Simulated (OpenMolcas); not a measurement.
# CPF/def2-SVP (core potential) run of CH3BeI (BeMeI)

What is the energy difference between two shapes of CH3BeI (BeMeI) at CPF/def2-SVP (core potential)? 

The calculation is run with OpenMolcas 26.06.

5 further runs of the same task are left out: 1 that didn't finish, 4 set aside as unsound or not needed.

## (1) The structure to begin with

CH3BeI has 6 atoms, charge 0, and is taken as a singlet. SMILES: `[CH3][Be][I]`. Geometry: a GFN2-xTB relaxation, a rough one for these elements and not checked as a minimum.

Bond lengths: Be1–C2 1.714 Å, Be1–I6 2.205 Å, C2–H3 1.090 Å, C2–H4 1.091 Å, C2–H5 1.091 Å. Angles: C2–Be1–I6 179.1°, Be1–C2–H3 114.6°, Be1–C2–H4 113.9°, Be1–C2–H5 114.0°, H3–C2–H4 104.4°, H3–C2–H5 104.4°, H4–C2–H5 104.4°.

## (2) A single-point energy at CPF/def2-SVP (core potential)

job.inp reads:

```
&GATEWAY
 Coord
 6
 angstrom
 Be      -0.013650       0.011770      -0.998360
 C        0.001220       0.001830       0.715750
 H       -0.428300       0.890080       1.178630
 H        0.999710      -0.074000       1.147770
 H       -0.549550      -0.828280       1.159440
 I       -0.009430      -0.001390      -3.203220
 Basis=def2-SVP
 Group=NoSym

&SEWARD

&SCF
 PrOrbitals=1 1

&MOTRA
 Frozen=5

&GUGA
 Electrons=28
 Spin=1
 Inactive=14
 Active=0
 CIAll=1

&CPF
 CPF
```

Started as:

```bash
$ export MOLCAS_MEM=1860
$ pymolcas job.inp > job.log
```

Standard output:

```text
--- Start Module: gateway ---
[...]
--- Stop Module: gateway /rc=_RC_ALL_IS_WELL_ ---
[...]
      Basis functions           64
[...]
       Convergence after  10 Iterations
[...]
::    Total SCF energy                               -350.9270312386
[...]
      Total spin, S                                     0.0000000000
[...]
      *** WARNING: Default frozen orbitals is overwritten by user input.
      *** Default values:   2
[...]
--- Start Module: guga ---
[...]
--- Stop Module: guga /rc=_RC_ALL_IS_WELL_ ---
--- Start Module: cpf ---
[...]
      Active orbitals                            0       0
[...]
      Spin quantum number                      0.0
[...]
     FINAL CPF ENERGY         -351.24916397
     FINAL CORRELATION ENERGY   -0.32213273  REFERENCE ENERGY    -350.92703124
[...]
      Total electronic charge=   38.000000
      Total            charge=    0.000000
[...]
      Dipole Moment (debye):
      Origin of the operator (angstrom)=   -0.0085   -0.0004   -2.6726
                   X= -1.0610E-02               Y=  1.4038E-02               Z=  9.7383E-01           Total=  9.7398E-01
      Quadrupole Moment (debye*angstrom):
[...]
--- Stop Module: cpf /rc=_RC_ALL_IS_WELL_ ---
[...]
```

Wall time 9 s (1 thread of Arm Neoverse V1, shared host); peak memory 0.4 GiB.

## (3) The distorted shape at the same level

job.inp reads:

```
* CH3BeI CPF

&gateway
 coord
 6
 angstrom
 Be      -0.029341       0.010602      -0.992480
 C       -0.033758      -0.000504       0.680822
 H       -0.440459       0.853417       1.170097
 H        1.019287      -0.065679       1.160512
 H       -0.549572      -0.816885       1.120729
 I        0.029708       0.004889      -3.158575
 basis
 def2-SVP
 group
 NoSym

&seward

&scf
 prorbitals
 1 1

&motra
 frozen
 5

&guga
 electrons
 28
 spin
 1
 inactive
 14
 active
 0
 ciall
 1

&cpf
 cpf
```

Started as:

```bash
$ export MOLCAS_MEM=1860
$ pymolcas job.inp > job.log
```

Standard output:

```text
--- Start Module: gateway ---
[...]
--- Stop Module: gateway /rc=_RC_ALL_IS_WELL_ ---
[...]
      Basis functions           64
[...]
       Convergence after  10 Iterations
[...]
::    Total SCF energy                               -350.9223673148
[...]
      Total spin, S                                     0.0000000000
[...]
      *** WARNING: Default frozen orbitals is overwritten by user input.
      *** Default values:   2
[...]
--- Start Module: guga ---
[...]
--- Stop Module: guga /rc=_RC_ALL_IS_WELL_ ---
--- Start Module: cpf ---
[...]
      Active orbitals                            0       0
[...]
      Spin quantum number                      0.0
[...]
     FINAL CPF ENERGY         -351.24485830
     FINAL CORRELATION ENERGY   -0.32249099  REFERENCE ENERGY    -350.92236731
[...]
      Total electronic charge=   38.000000
      Total            charge=    0.000000
[...]
      Dipole Moment (debye):
      Origin of the operator (angstrom)=    0.0207    0.0045   -2.6377
                   X= -7.6920E-02               Y= -5.0827E-03               Z=  9.3919E-01           Total=  9.4235E-01
      Quadrupole Moment (debye*angstrom):
[...]
--- Stop Module: cpf /rc=_RC_ALL_IS_WELL_ ---
[...]
```

Run time: 9 s. Hardware: 1 thread of Arm Neoverse V1, shared host; peak memory 0.4 GiB.

## (4) Outcome

At CPF/def2-SVP (core potential), 5 core orbitals frozen:

```
                                                    quantity          value
                                   first shape: total energy  -351.24916 Eh
             first shape: dipole moment (mean-field density)         1.32 D
            first shape: HOMO energy (Hartree–Fock orbitals)      -10.31 eV
            first shape: LUMO energy (Hartree–Fock orbitals)        2.36 eV
          first shape: HOMO–LUMO gap (Hartree–Fock orbitals)       12.67 eV
    first shape: correlation energy (5 core orbitals frozen)     -322.1 mEh
                               distorted shape: total energy  -351.24486 Eh
         distorted shape: dipole moment (mean-field density)         1.28 D
        distorted shape: HOMO energy (Hartree–Fock orbitals)      -10.35 eV
        distorted shape: LUMO energy (Hartree–Fock orbitals)        2.37 eV
      distorted shape: HOMO–LUMO gap (Hartree–Fock orbitals)       12.72 eV
distorted shape: correlation energy (5 core orbitals frozen)     -322.5 mEh
                      energy change with the atoms displaced       0.117 eV
```

With the atoms displaced the energy rises by 0.12 eV (11.3 kJ/mol). The first shape isn't relaxed at this level, so the change isn't measured from a minimum. Mulliken charges (distorted shape) of the mean-field density run from -0.38 on C2 to +0.54 on Be1.
